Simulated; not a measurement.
# Ru3N: a trial structure relaxed, part 3 of 3

Aim: relax Ru3N from this start, TiAl3 (D0_22) type (I4/mmm, No. 139), and see where it ends.

DFT PBE, scalar-relativistic, plane waves, PAW.

## Step 4: Full relaxation

File input.yaml:

```yaml
crystal:
  lattice:
    - [-1.8099874853, 1.8099874853, 3.8080015302]
    - [1.8099874853, -1.8099874853, 3.8080015302]
    - [1.8099874853, 1.8099874853, -3.8080015302]
  atoms:
    - { symbol: Ru, position: [0.5, 0.5, 0.0] }
    - { symbol: Ru, position: [0.25, 0.75, 0.5] }
    - { symbol: Ru, position: [0.75, 0.25, 0.5] }
    - { symbol: "N", position: [0.0, 0.0, 0.0] }
basis:
  ecutwfc: 420
kpoints:
  mp_grid: { grid: [18, 18, 18] }
hamiltonian:
  xc: pbe
scf:
  occupations: { method: gaussian, width: 0.1 }
output:
  forces: true
  stress: true
  eigenvalues: true
relax:
  adjacent_minimum: "off"
  f_tol: 0.01
  max_steps: 80
  cell: { stress_tol: 0.05 }
```

Run with:

```sh
dft run input.yaml --threads 1 --pin off --max-ram 2560MiB --backend cpu --events-out ev --progress --plain --runs-dir out
```

Output:

```text
Warning: RAYON_NUM_THREADS=1 ignored (pool sized by the plan → 1); use --threads N
Engine: dft, x86_64-unknown-linux-gnu
Pseudopotentials: kind: paw
Pseudopotential: Ru, paw, valence charge 16, recommended cutoff 420 eV (normal), Ru.paw
Pseudopotential: N, paw, valence charge 5, recommended cutoff 420 eV (normal), N.paw
Functional definition: PBE
  parameter kappa = 0.804
  parameter beta = 0.06672455060314922
  exchange = pbe_x(kappa = kappa, mu = beta*pi^2/3)
  correlation = pbe_c(beta = beta)
Crystal: 4 atoms, lattice volume = 49.901 Å³
Basis set: ecut = 420 eV, 993 PW (Γ), exchange–correlation on 64×64×64 points (8 copies of the dense FFT grid, shifted against one another)
Bands: 32, of which v1, the nominal top of the filled ones, is band 27 counted from 1 (26 counted from 0)
Symmetry: 16 space group operations
Space group: I4/mmm (ITA 139), of the structure as read, at distance tolerance 3.7e-5 Å
k-points: 480 of 5832
Non-local potential: Ru, projectors of the file, l = 0: 3, l = 1: 2, l = 2: 2, l = 3: 1
Non-local potential: N, projectors of the file, l = 0: 2, l = 1: 2, l = 2: 1
PAW form: soft (Blöchl's): semilocal exchange-correlation on the pseudo side does not see the compensation charge
PAW one-centre angular grid: Ru, 590 points (default); XC on 64 Gauss nodes
PAW one-centre angular grid: N, 110 points (default); XC on 64 Gauss nodes
Initial density: superposition of atomic densities (neutral atoms: chi_scale 0, normalization atom), corrected by the library's trained network
Initial wavefunctions: pseudopotential atomic-orbital guess
Functional: x = pbe(κ = 0.804, μ = 0.2195149727645171), c = pbe(β = 0.06672455060314922)
SCF iter   1: F=—  HF=-18014.992657 eV  |F-HF|=—  |Δ(HF+E_count)|=         —  Δρ=2.38e-2  dr2=4.77e-1  ethr=1.77e-3  ⟨swp⟩=5.0  Hψ=52831  notcnv=0
preconditioner: auto → Kerker (q_TF=auto, 2.756 Å⁻¹)  [metal: Δε(μ)=0.002 eV  Ē_g=5.237 eV  σ=0.100 eV  W_gap=0.01  n_scr=14 (ndim 8)  ℏωp=28.3 eV  f_vac=0.000  D(μ)=4.10/eV (n_scr^D=44)]
SCF iter   2: F=—  HF=-18014.967757 eV  |F-HF|=—  |Δ(HF+E_count)|=   2.49e-2  Δρ=1.08e-2  dr2=1.07e-1  ethr=9.01e-4  ⟨swp⟩=1.0  Hψ=19203  notcnv=0
SCF iter   3: F=—  HF=-18014.960579 eV  |F-HF|=—  |Δ(HF+E_count)|=   7.18e-3  Δρ=1.43e-3  dr2=1.16e-3  ethr=2.02e-4  ⟨swp⟩=1.1  Hψ=15181  notcnv=0
SCF iter   4: F=—  HF=-18014.960364 eV  |F-HF|=—  |Δ(HF+E_count)|=   2.15e-4  Δρ=3.79e-4  dr2=1.34e-4  ethr=2.18e-6  ⟨swp⟩=2.3  Hψ=27505  notcnv=0
SCF iter   5: F=—  HF=-18014.960354 eV  |F-HF|=—  |Δ(HF+E_count)|=   9.32e-6  Δρ=8.64e-5  dr2=2.87e-6  ethr=2.54e-7  ⟨swp⟩=1.2  Hψ=15440  notcnv=0
SCF iter   6: F=—  HF=-18014.960350 eV  |F-HF|=—  |Δ(HF+E_count)|=   3.75e-6  Δρ=2.28e-5  dr2=2.25e-7  ethr=5.41e-9  ⟨swp⟩=2.4  Hψ=24105  notcnv=0  defer=21
SCF iter   7: F=-18014.960350 eV  HF=-18014.960350 eV  |F-HF|=1.67e-8  |Δ(HF+E_count)|=   2.79e-9  Δρ=7.48e-6  dr2=3.31e-8  ethr=1.89e-10  ⟨swp⟩=5.4  Hψ=50433  notcnv=0
SCF 1 converged in 7 iterations: F = -18014.960350 eV  dr2 = 3.31e-8
relax step   1: F+E_penalty+E_count = -18014.96035042 eV  Δ(F+E_penalty+E_count) = +0.000e0 eV  max|allowed force component| = 6.072e-18 eV/Å  Δτ_max = 0.0000 Å  P = +0.097 GPa  Ω = 49.901 Å³  (7 SCF iters, dr2 threshold 1.00e-7 eV, accepted)
Crystal: 4 atoms, lattice volume = 49.914 Å³
Basis set: ecut = 420 eV, 985 PW (Γ), exchange–correlation on 64×64×64 points (8 copies of the dense FFT grid, shifted against one another)
Initial density: handed on by an earlier stage of this run
Initial wavefunctions: those handed on with the density
iter 1 solved again at ethr=2.18e-6 eV; its pass at ethr=3.10e-3 eV (dr2=1.16e-3 eV) is discarded
SCF iter   1: F=—  HF=-18014.962019 eV  |F-HF|=—  |Δ(HF+E_count)|=         —  Δρ=1.20e-3  dr2=1.06e-3  ethr=2.18e-6  ⟨swp⟩=2.4  Hψ=65215  notcnv=0
preconditioner: auto → Kerker (q_TF=auto, 2.756 Å⁻¹)  [metal: Δε(μ)=0.001 eV  Ē_g=5.229 eV  σ=0.100 eV  W_gap=0.01  n_scr=14 (ndim 8)  ℏωp=28.3 eV  f_vac=0.000  D(μ)=4.34/eV (n_scr^D=60)]
SCF iter   2: F=—  HF=-18014.961956 eV  |F-HF|=—  |Δ(HF+E_count)|=   6.24e-5  Δρ=6.11e-4  dr2=3.00e-4  ethr=2.00e-6  ⟨swp⟩=1.0  Hψ=15360  notcnv=0
SCF iter   3: F=—  HF=-18014.961923 eV  |F-HF|=—  |Δ(HF+E_count)|=   3.35e-5  Δρ=9.68e-5  dr2=9.22e-6  ethr=5.65e-7  ⟨swp⟩=1.0  Hψ=15360  notcnv=0
iter 4 did not close the SCF: its close was put off for the readings that it lacked (scf_convergence_deferred on its scf_iter line)
SCF iter   4: F=-18014.961921 eV  HF=-18014.961921 eV  |F-HF|=1.65e-7  |Δ(HF+E_count)|=   2.02e-6  Δρ=2.53e-5  dr2=3.24e-7  ethr=1.74e-8  ⟨swp⟩=1.9  Hψ=20267  notcnv=0
iter 5 did not close the SCF: its close was put off for the readings that it lacked (scf_convergence_deferred on its scf_iter line)
SCF iter   5: F=-18014.961921 eV  HF=-18014.961921 eV  |F-HF|=1.04e-8  |Δ(HF+E_count)|=   1.12e-7  Δρ=7.20e-6  dr2=2.40e-8  ethr=6.11e-10  ⟨swp⟩=2.0  Hψ=26525  notcnv=0
SCF iter   6: F=-18014.961921 eV  HF=-18014.961921 eV  |F-HF|=8.00e-11  |Δ(HF+E_count)|=   1.88e-9  Δρ=1.88e-6  dr2=1.28e-9  ethr=4.52e-11  ⟨swp⟩=2.0  Hψ=43705  notcnv=0
SCF 2 converged in 6 iterations: F = -18014.961921 eV  dr2 = 1.28e-9
relax step   2: F+E_penalty+E_count = -18014.96192071 eV  Δ(F+E_penalty+E_count) = -1.570e-3 eV  max|allowed force component| = 1.388e-17 eV/Å  Δτ_max = 0.0000 Å  P = +0.003 GPa  Ω = 49.914 Å³  energy of the carried Pulay correction = -2.360e-5 eV  (6 SCF iters, dr2 threshold 4.00e-7 eV, accepted)
Crystal: 4 atoms, lattice volume = 49.833 Å³
iter 1 solved again at ethr=2.26e-6 eV; its pass at ethr=3.10e-3 eV (dr2=1.20e-3 eV) is discarded
SCF iter   1: F=—  HF=-18014.962696 eV  |F-HF|=—  |Δ(HF+E_count)|=         —  Δρ=1.33e-3  dr2=1.19e-3  ethr=2.26e-6  ⟨swp⟩=2.0  Hψ=78806  notcnv=0
preconditioner: auto → Kerker (q_TF=auto, 2.756 Å⁻¹)  [metal: Δε(μ)=0.002 eV  Ē_g=5.237 eV  σ=0.100 eV  W_gap=0.01  n_scr=14 (ndim 8)  ℏωp=28.3 eV  f_vac=0.000  D(μ)=4.34/eV (n_scr^D=60)]
SCF iter   2: F=—  HF=-18014.962629 eV  |F-HF|=—  |Δ(HF+E_count)|=   6.65e-5  Δρ=6.98e-4  dr2=3.57e-4  ethr=2.24e-6  ⟨swp⟩=1.0  Hψ=15360  notcnv=0
SCF iter   3: F=—  HF=-18014.962594 eV  |F-HF|=—  |Δ(HF+E_count)|=   3.57e-5  Δρ=1.00e-4  dr2=7.66e-6  ethr=6.73e-7  ⟨swp⟩=1.0  Hψ=15363  notcnv=0
iter 4 did not close the SCF: its close was put off for the readings that it lacked (scf_convergence_deferred on its scf_iter line)
SCF iter   4: F=-18014.962592 eV  HF=-18014.962592 eV  |F-HF|=1.28e-7  |Δ(HF+E_count)|=   1.30e-6  Δρ=2.11e-5  dr2=2.66e-7  ethr=1.45e-8  ⟨swp⟩=2.3  Hψ=24004  notcnv=0
iter 5 did not close the SCF: its close was put off for the readings that it lacked (scf_convergence_deferred on its scf_iter line)
SCF iter   5: F=-18014.962592 eV  HF=-18014.962592 eV  |F-HF|=2.78e-9  |Δ(HF+E_count)|=   4.41e-8  Δρ=5.06e-6  dr2=1.22e-8  ethr=5.01e-10  ⟨swp⟩=2.6  Hψ=22229  notcnv=0
SCF iter   6: F=-18014.962592 eV  HF=-18014.962592 eV  |F-HF|=2.98e-10  |Δ(HF+E_count)|=  6.58e-10  Δρ=1.34e-6  dr2=7.23e-10  ethr=2.30e-11  ⟨swp⟩=2.0  Hψ=43907  notcnv=0
the search or the solves at the SCF's close seem to have found levels that the self-consistency loop had missed (the run counts 1). By its estimate they hold under 1e-12 electrons; where the run keeps them, the occupations were computed again with them
SCF 3 converged in 6 iterations: F = -18014.962592 eV  dr2 = 7.23e-10
relax step   3: F+E_penalty+E_count = -18014.96259237 eV  Δ(F+E_penalty+E_count) = -6.717e-4 eV  max|allowed force component| = 1.735e-17 eV/Å  Δτ_max = 0.0000 Å  P = +0.407 GPa  Ω = 49.833 Å³  energy of the carried Pulay correction = +8.880e-5 eV  (6 SCF iters, dr2 threshold 4.00e-7 eV, accepted)
Crystal: 4 atoms, lattice volume = 50.059 Å³
iter 1 solved again at ethr=7.04e-7 eV; its pass at ethr=3.10e-3 eV (dr2=3.73e-4 eV) is discarded
SCF iter   1: F=—  HF=-18014.961987 eV  |F-HF|=—  |Δ(HF+E_count)|=         —  Δρ=6.58e-4  dr2=3.59e-4  ethr=7.04e-7  ⟨swp⟩=2.0  Hψ=66157  notcnv=0
preconditioner: auto → Kerker (q_TF=auto, 2.754 Å⁻¹)  [metal: Δε(μ)=0.001 eV  Ē_g=5.208 eV  σ=0.100 eV  W_gap=0.01  n_scr=14 (ndim 8)  ℏωp=28.3 eV  f_vac=0.000  D(μ)=4.37/eV (n_scr^D=60)]
SCF iter   2: F=—  HF=-18014.961960 eV  |F-HF|=—  |Δ(HF+E_count)|=   2.62e-5  Δρ=3.30e-4  dr2=9.89e-5  ethr=6.78e-7  ⟨swp⟩=1.0  Hψ=15360  notcnv=0
SCF iter   3: F=—  HF=-18014.961950 eV  |F-HF|=—  |Δ(HF+E_count)|=   1.05e-5  Δρ=5.57e-5  dr2=2.76e-6  ethr=1.87e-7  ⟨swp⟩=1.0  Hψ=15360  notcnv=0
iter 4 did not close the SCF: its close was put off for the readings that it lacked (scf_convergence_deferred on its scf_iter line)
SCF iter   4: F=-18014.961949 eV  HF=-18014.961949 eV  |F-HF|=3.86e-8  |Δ(HF+E_count)|=   6.70e-7  Δρ=1.22e-5  dr2=8.63e-8  ethr=5.20e-9  ⟨swp⟩=1.0  Hψ=15370  notcnv=0
iter 5 did not close the SCF: its close was put off for the readings that it lacked (scf_convergence_deferred on its scf_iter line)
SCF iter   5: F=-18014.961949 eV  HF=-18014.961949 eV  |F-HF|=2.45e-9  |Δ(HF+E_count)|=   2.68e-8  Δρ=3.53e-6  dr2=5.66e-9  ethr=1.63e-10  ⟨swp⟩=2.0  Hψ=23126  notcnv=0
SCF iter   6: F=-18014.961949 eV  HF=-18014.961949 eV  |F-HF|=2.40e-10  |Δ(HF+E_count)|=  4.33e-10  Δρ=1.01e-6  dr2=5.18e-10  ethr=1.07e-11  ⟨swp⟩=1.4  Hψ=41915  notcnv=0
SCF 4 converged in 6 iterations: F = -18014.961949 eV  dr2 = 5.18e-10
relax step   4: F+E_penalty+E_count = -18014.96194918 eV  Δ(F+E_penalty+E_count) = +6.432e-4 eV  max|allowed force component| = 2.776e-17 eV/Å  Δτ_max = 0.0000 Å  P = -0.772 GPa  Ω = 50.059 Å³  energy of the carried Pulay correction = -2.416e-4 eV  (6 SCF iters, dr2 threshold 4.00e-7 eV, rejected (line search))
Crystal: 4 atoms, lattice volume = 49.910 Å³
iter 1 solved again at ethr=4.83e-7 eV; its pass at ethr=3.10e-3 eV (dr2=2.56e-4 eV) is discarded
SCF iter   1: F=—  HF=-18014.962605 eV  |F-HF|=—  |Δ(HF+E_count)|=         —  Δρ=5.40e-4  dr2=2.40e-4  ethr=4.83e-7  ⟨swp⟩=2.1  Hψ=66010  notcnv=0
preconditioner: auto → Kerker (q_TF=auto, 2.756 Å⁻¹)  [metal: Δε(μ)=0.001 eV  Ē_g=5.227 eV  σ=0.100 eV  W_gap=0.00  n_scr=14 (ndim 8)  ℏωp=28.3 eV  f_vac=0.000  D(μ)=4.36/eV (n_scr^D=60)]
SCF iter   2: F=—  HF=-18014.962590 eV  |F-HF|=—  |Δ(HF+E_count)|=   1.44e-5  Δρ=2.70e-4  dr2=6.62e-5  ethr=4.53e-7  ⟨swp⟩=1.0  Hψ=15360  notcnv=0
SCF iter   3: F=—  HF=-18014.962580 eV  |F-HF|=—  |Δ(HF+E_count)|=   1.02e-5  Δρ=4.55e-5  dr2=1.96e-6  ethr=1.25e-7  ⟨swp⟩=1.0  Hψ=15360  notcnv=0
SCF iter   4: F=—  HF=-18014.962579 eV  |F-HF|=—  |Δ(HF+E_count)|=   8.94e-7  Δρ=1.04e-5  dr2=6.00e-8  ethr=3.69e-9  ⟨swp⟩=1.0  Hψ=15374  notcnv=0
SCF iter   5: F=—  HF=-18014.962579 eV  |F-HF|=—  |Δ(HF+E_count)|=   2.07e-8  Δρ=3.12e-6  dr2=3.98e-9  ethr=1.13e-10  ⟨swp⟩=2.0  Hψ=25098  notcnv=0
SCF iter   6: F=—  HF=-18014.962579 eV  |F-HF|=—  |Δ(HF+E_count)|=  3.35e-10  Δρ=8.84e-7  dr2=3.93e-10  ethr=7.51e-12  ⟨swp⟩=2.5  Hψ=26705  notcnv=0
SCF iter   7: F=-18014.962579 eV  HF=-18014.962579 eV  |F-HF|=1.09e-11  |Δ(HF+E_count)|=  1.09e-11  Δρ=1.85e-7  dr2=1.61e-11  ethr=1.00e-12  ⟨swp⟩=4.0  Hψ=55681  notcnv=0
SCF 5 converged in 7 iterations: F = -18014.962579 eV  dr2 = 1.61e-11
relax step   5: F+E_penalty+E_count = -18014.96257916 eV  Δ(F+E_penalty+E_count) = +1.321e-5 eV  max|allowed force component| = 2.255e-17 eV/Å  Δτ_max = 0.0000 Å  P = +0.003 GPa  Ω = 49.910 Å³  energy of the carried Pulay correction = -2.369e-5 eV  (7 SCF iters, accepted)
Initial wavefunctions: pseudopotential atomic-orbital guess (no wavefunctions were taken with the density)
iter 1 solved again at ethr=4.07e-8 eV; its pass at ethr=3.10e-3 eV (dr2=2.16e-5 eV) is discarded
SCF iter   1: F=—  HF=-18014.962650 eV  |F-HF|=—  |Δ(HF+E_count)|=         —  Δρ=5.10e-5  dr2=1.54e-7  ethr=4.07e-8  ⟨swp⟩=3.1  Hψ=99354  notcnv=0
preconditioner: auto → Kerker (q_TF=auto, 2.756 Å⁻¹)  [metal: Δε(μ)=0.001 eV  Ē_g=5.227 eV  σ=0.100 eV  W_gap=0.00  n_scr=14 (ndim 8)  ℏωp=28.3 eV  f_vac=0.000  D(μ)=4.35/eV (n_scr^D=60)]
SCF iter   2: F=—  HF=-18014.962648 eV  |F-HF|=—  |Δ(HF+E_count)|=   2.40e-6  Δρ=2.51e-5  dr2=3.39e-8  ethr=2.90e-10  ⟨swp⟩=2.0  Hψ=22347  notcnv=0
SCF iter   3: F=—  HF=-18014.962648 eV  |F-HF|=—  |Δ(HF+E_count)|=   1.89e-7  Δρ=3.79e-6  dr2=1.46e-9  ethr=6.40e-11  ⟨swp⟩=2.0  Hψ=22497  notcnv=0
SCF iter   4: F=—  HF=-18014.962648 eV  |F-HF|=—  |Δ(HF+E_count)|=   4.43e-9  Δρ=3.76e-7  dr2=4.18e-11  ethr=2.75e-12  ⟨swp⟩=2.0  Hψ=25258  notcnv=0
iter 5 did not close the SCF: its close was put off for the readings that it lacked (scf_convergence_deferred on its scf_iter line)
SCF iter   5: F=-18014.962648 eV  HF=-18014.962648 eV  |F-HF|=3.64e-12  |Δ(HF+E_count)|=  7.28e-12  Δρ=9.64e-8  dr2=4.20e-12  ethr=1.00e-12  ⟨swp⟩=1.0  Hψ=15360  notcnv=0
iter 6 did not close the SCF: its close was put off for the readings that it lacked (scf_convergence_deferred on its scf_iter line)
SCF iter   6: F=-18014.962648 eV  HF=-18014.962648 eV  |F-HF|=3.64e-12  |Δ(HF+E_count)|=    0.00e0  Δρ=2.36e-8  dr2=3.47e-13  ethr=1.00e-12  ⟨swp⟩=1.0  Hψ=15360  notcnv=0
iter 7 did not close the SCF: its close was put off for the readings that it lacked (scf_convergence_deferred on its scf_iter line)
SCF iter   7: F=-18014.962648 eV  HF=-18014.962648 eV  |F-HF|=0.00e0  |Δ(HF+E_count)|=    0.00e0  Δρ=6.19e-9  dr2=2.60e-14  ethr=1.00e-12  ⟨swp⟩=1.0  Hψ=15360  notcnv=0
iter 8 did not close the SCF: its close was put off for the readings that it lacked (scf_convergence_deferred on its scf_iter line)
SCF iter   8: F=-18014.962648 eV  HF=-18014.962648 eV  |F-HF|=3.64e-12  |Δ(HF+E_count)|=    0.00e0  Δρ=2.32e-9  dr2=1.44e-15  ethr=1.00e-12  ⟨swp⟩=1.0  Hψ=15360  notcnv=0
SCF iter   9: F=-18014.962648 eV  HF=-18014.962648 eV  |F-HF|=0.00e0  |Δ(HF+E_count)|=  3.64e-12  Δρ=5.53e-10  dr2=9.79e-17  ethr=1.00e-12  ⟨swp⟩=1.7  Hψ=33298  notcnv=0
SCF 6 converged in 9 iterations: F = -18014.962648 eV  dr2 = 9.79e-17
relax step   6: F+E_penalty+E_count = -18014.96264778 eV  Δ(F+E_penalty+E_count) = -6.862e-5 eV  max|allowed force component| = 1.214e-17 eV/Å  Δτ_max = 0.0000 Å  P = +0.003 GPa  Ω = 49.910 Å³  stress off target by 1.23e-2 GPa  SCF on the basis re-selected at this cell (its energy is not comparable with the rows above)  (9 SCF iters)
basis re-selected at this cell: Δ(F+E_penalty+E_count) = -6.862e-5 eV, ΔP = +0.001 GPa vs the last step (what re-selecting the basis moved, of the pressure what is left beyond the Pulay correction that the steps carried, after the strain that the cell walked since its last selection, with what the two solves' SCF thresholds leave and, on support functions, any second-order correction that the steps lacked; it is no measure of the basis error at this ecutwfc). This SCF's stress stands 1.23e-2 GPa from its target on what of the cell is left free (relax.cell.stress_tol is 5.00e-2 GPa) and its largest allowed force component is 1.21e-17 eV/Å (relax.f_tol is 1.00e-2 eV/Å): within both
SCF converged after 9 iterations
Free energy (F): -18014.962648 eV
Harris-Foulkes:  -18014.962648 eV  (|F-HF|=0.00e0)
Internal energy: -18014.940880 eV  (E = F + TS)
E sigma→0 (E₀):  -18014.951764 eV
Entropy (-TS):   -0.021768 eV (-5.442 meV/atom)
Fermi energy:    20.534714 eV
--- Per-component energies (eV) ---
  E_band       = -236.168080
  E_kinetic    = 1668.351413
  E_local      = -4339.480556  (includes V_loc(G=0)·N_el)
  E_nonlocal   = 1082.707123
  E_hartree    = 1414.045807
  E_xc         = -628.606785
  E_vxc        = -789.849438  (∫ρ·V_xc dr)
  E_paw        = -10510.327663  (= ΣΔE_a)
  E_vpaw       = -685.987789  (= ΣTr[D̂ρ^β])
  E_aug_tail   = -0.000448  (compensation charges beyond the density's cutoff)
  E_ewald      = -6701.629770
  E_smearing   = -0.021768  (= −TS)
  E_closure    = 0.000000  (closes the sum)
  Σ components = -18014.962648   (vs F -18014.962648, Δ=0.00e0)
--- Forces (eV/Å), atoms counted from 1 ---
  atom   1  Ru     0.00000000    -0.00000000     0.00000000
  atom   2  Ru     0.00000000     0.00000000     0.00000000
  atom   3  Ru     0.00000000    -0.00000000     0.00000000
  atom   4  N     -0.00000000     0.00000000     0.00000000
  max |Σ_I F_I| component: 6.94e-18 eV/Å
--- Stress (GPa, compression-positive) ---
        0.011232       0.000000       0.000000
        0.000000       0.011232       0.000000
       -0.000000       0.000000      -0.012345
  P = ⅓ Tr σ = 0.0034 GPa (0.034 kbar)
--- Band table (eV; the first three rows and the last of 480) ---
  k-point 0: bands = ["-52.5061", "-52.2826", "-52.1973", "-22.8835", "-22.7270", "-22.7270", "-22.4311", "-22.4311", "-22.1885", "-21.9576", "-21.9359", "-21.9359", "5.6410", "14.2037", "14.2530", "15.1746", "15.5116", "15.5116", "17.4897", "17.4897", "17.5545", "17.7963", "18.4348", "19.6756", "20.3578", "20.5057", "20.5057", "20.5091", "21.2962", "21.2962", "21.7591", "23.4524"]
  k-point 1: bands = ["-52.5030", "-52.2828", "-52.2002", "-22.8914", "-22.7170", "-22.7036", "-22.4453", "-22.4331", "-22.1774", "-21.9609", "-21.9604", "-21.9334", "5.6692", "14.2667", "14.3147", "15.0916", "15.4834", "15.5457", "17.4576", "17.4756", "17.5600", "17.9555", "18.3220", "19.6195", "20.2255", "20.3254", "20.5279", "20.9577", "21.2530", "21.4069", "21.7189", "23.2741"]
  k-point 2: bands = ["-52.4939", "-52.2833", "-52.2087", "-22.9122", "-22.6892", "-22.6357", "-22.4810", "-22.4398", "-22.1503", "-22.0317", "-21.9690", "-21.9268", "5.7470", "14.3493", "14.4931", "14.8719", "15.6203", "15.6416", "17.3578", "17.4397", "17.5860", "18.0386", "18.2775", "19.4693", "20.1465", "20.2327", "20.5531", "21.0575", "21.5106", "21.6393", "21.6795", "22.8981"]
  k-point 479: bands = ["-52.3963", "-52.3938", "-52.1978", "-22.8627", "-22.8627", "-22.4926", "-22.3754", "-22.2315", "-22.2315", "-22.1749", "-21.9943", "-21.9943", "5.9743", "13.7019", "14.2664", "15.3847", "15.3847", "15.5532", "15.8351", "17.3213", "17.3213", "17.5960", "18.9623", "19.5691", "20.5333", "20.5333", "21.6912", "21.9806", "21.9806", "22.4219", "22.4590", "22.8130"]
--- Relaxed structure (5 steps of the walk, 4 accepted, 1 SCFs on fresh bases) ---
  F+E_penalty+E_count = -18014.96264778 eV   max|allowed force component| = 1.214e-17 eV/Å   (the final SCF, on the basis selected at the relaxed cell)
  cell:  # Å, volume = 49.9099 Å³
    - [-1.819597610443479, 1.819597610443479, 3.7685666036912764]
    - [1.819597610443479, -1.819597610443479, 3.7685666036912764]
    - [1.819597610443479, 1.819597610443479, -3.7685666036912764]
  atoms:
    - { symbol: Ru, position: [0.49999999999999994, 0.49999999999999994, -6.026885635522922e-36] }
    - { symbol: Ru, position: [0.24999999999999994, 0.75, 0.49999999999999994] }
    - { symbol: Ru, position: [0.75, 0.24999999999999994, 0.49999999999999994] }
    - { symbol: N, position: [2.3707439565658522e-36, -4.487436249374025e-36, -6.858180205939877e-36] }
```

It took 7.8 min on 1 thread of Intel Xeon at 2.50GHz (Skylake/Cascade Lake), shared host; peak memory 0.82 GiB.

Step by step:

| step | E - E(step 1) (eV/cell) | largest force component (eV/Å) | pressure (GPa) | volume (Å³) |
| --- | --- | --- | --- | --- |
| 1 | 0.0000 | 0.0000 | 0.10 | 49.90 |
| 2 | -0.0016 | 0.0000 | 0.00 | 49.91 |
| 3 | -0.0022 | 0.0000 | 0.41 | 49.83 |
| 4 | -0.0016 | 0.0000 | -0.77 | 50.06 |
| 5 | -0.0022 | 0.0000 | 0.00 | 49.91 |
| 6 | -0.0023 | 0.0000 | 0.00 | 49.91 |

Step 1 is the start. Step 6 repeats the geometry before it on a plane-wave basis chosen anew for that cell, so its energy need not be comparable with the rows above. Step 4 was tried and not accepted.

Lengths and angles in the start's conventional setting:

|  | before | after | change |
| --- | --- | --- | --- |
| a (Å) | 3.620 | 3.639 | +0.5 % |
| b (Å) | 3.620 | 3.639 | +0.5 % |
| c (Å) | 7.616 | 7.537 | -1.0 % |
| volume (Å³/atom) | 12.48 | 12.48 | 0.0 % |
| shortest distance (Å) | 2.560 | 2.573 | +0.5 % |
| space group (0.01 Å) | I4/mmm | I4/mmm | same |

Forces and stress were held to the start's 16 operations: a distortion of lower symmetry was not tested.

## Step 5: Results

The summary covers parts 1 to 3. Changes of volume or cell count from the first structure of part 1.

Formation energies count from the elements, computed with the same settings in runs not shown here.

| quantity | value |
| --- | --- |
| cell (conventional) | a = 3.639 Å, b = 3.639 Å, c = 7.537 Å, α = 90.00°, β = 90.00°, γ = 90.00° |
| space group | I4/mmm (No. 139) |
| volume | 12.48 Å³/atom |
| gap on the mesh | none (metal) |
| formation energy from the elements | +1.283 eV/atom |

**Reading.** The space group stayed I4/mmm, and from the first guess the volume went from 11.54 to 12.48 Å³/atom. The formation energy of +1.28 eV/atom is positive, so the elements lie lower than this structure; another structure of the compound can lie lower. A spin-polarised run here lost its starting moments, which speaks against magnetism, though one start doesn't rule it out.
